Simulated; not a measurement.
This script for a scan of the bond length of KTe with the program's Python interface holds a mistake.

Script `kte.py`:
```python
import dft as az
import numpy as np

geometry_ang = [
    ("K", (0.0, 0.0, 0.0)),
    ("Te", (0.0, 0.0, 3.265)),
]
mol = az.Crystal.molecule()
for symbol, xyz in geometry_ang:
    mol = mol.atom(symbol, xyz)

symbols = [site.symbol for site in mol.cartesian_sites]
start = np.array([site.position_ang for site in mol.cartesian_sites])
axis = (start[1] - start[0]) / np.linalg.norm(start[1] - start[0])
moving = [1]
lengths, energies = [2.78, 3.0, 3.26, 3.59, 4.08, 4.9, 5.88, 7.18], []
for length in lengths:
    xyz = start.copy()
    xyz[moving] += (length - np.linalg.norm(start[1] - start[0])) * axis
    point = az.Crystal.molecule()
    for symbol, place in zip(symbols, xyz):
        point = point.atom(symbol, place.tolist())
    job = (
        point.calculation()
        .basis(gaussian="def2-SVP")
        .functional("b3lyp", dispersion="d3bj")
        .spin("collinear", total=1)
        .charge(0.5)
    )
    rep = job.run().report
    energies.append(rep["free_energy_ev"])
    print(f"r = {length:6.3f} A  E = {energies[-1]:.5f} eV  <S^2> = {abs(rep['mean_field']['state']['spin_squared']):.3f}")

print("energy above the lowest point (eV):", [round(e - min(energies), 3) for e in energies])
```

```console
$ python kte.py
Traceback (most recent call last):
  File "kte.py", line 30, in <module>
    rep = job.run().report
          ~~~~~~~^^
  ...
dft.RefusalError: invalid value for `total_charge`: a molecule in open space takes a whole number
$ echo $?
1
```
(Library frames cut from the traceback.)

Find the fault and give the corrected script.

The fault: a molecule's charge must be whole. The correction:

```diff
--- before
+++ after
@@ -27,3 +27,2 @@
         .spin("collinear", total=1)
-        .charge(0.5)
     )
```

With that change:

Output of `python kte.py`:
```text
r =  2.780 A  E = -23618.86950 eV  <S^2> = 0.752
r =  3.000 A  E = -23619.21381 eV  <S^2> = 0.753
r =  3.260 A  E = -23619.28084 eV  <S^2> = 0.753
r =  3.590 A  E = -23619.13043 eV  <S^2> = 0.755
r =  4.080 A  E = -23618.80301 eV  <S^2> = 0.763
r =  4.900 A  E = -23618.18062 eV  <S^2> = 0.926
r =  5.880 A  E = -23617.72672 eV  <S^2> = 1.213
r =  7.180 A  E = -23617.47528 eV  <S^2> = 1.372
energy above the lowest point (eV): [0.411, 0.067, 0.0, 0.15, 0.478, 1.1, 1.554, 1.806]
```

Caveats:
- Total energies depend on the basis set; only differences at equal settings carry meaning.
- The basis set is modest, and single-reference methods fail as a bond breaks.
- def2 sets replace the cores of elements past krypton by effective core potentials.
- The species is open-shell (spin multiplicity 2).
- The expectation value of S² is noticeably off S(S+1) in at least one run, so that state is spin-contaminated.
- b3lyp holds the VWN-RPA fit, as in Gaussian; the form of ORCA and Turbomole is b3lyp5.
- Spin-orbit coupling of the heavy open-shell atom is left out.
- The spin state was assumed, and another may lie lower.
- Hardware and time: 2.6 min on 1 thread of Arm Neoverse V1, on a shared host, peak memory 0.24 GiB.
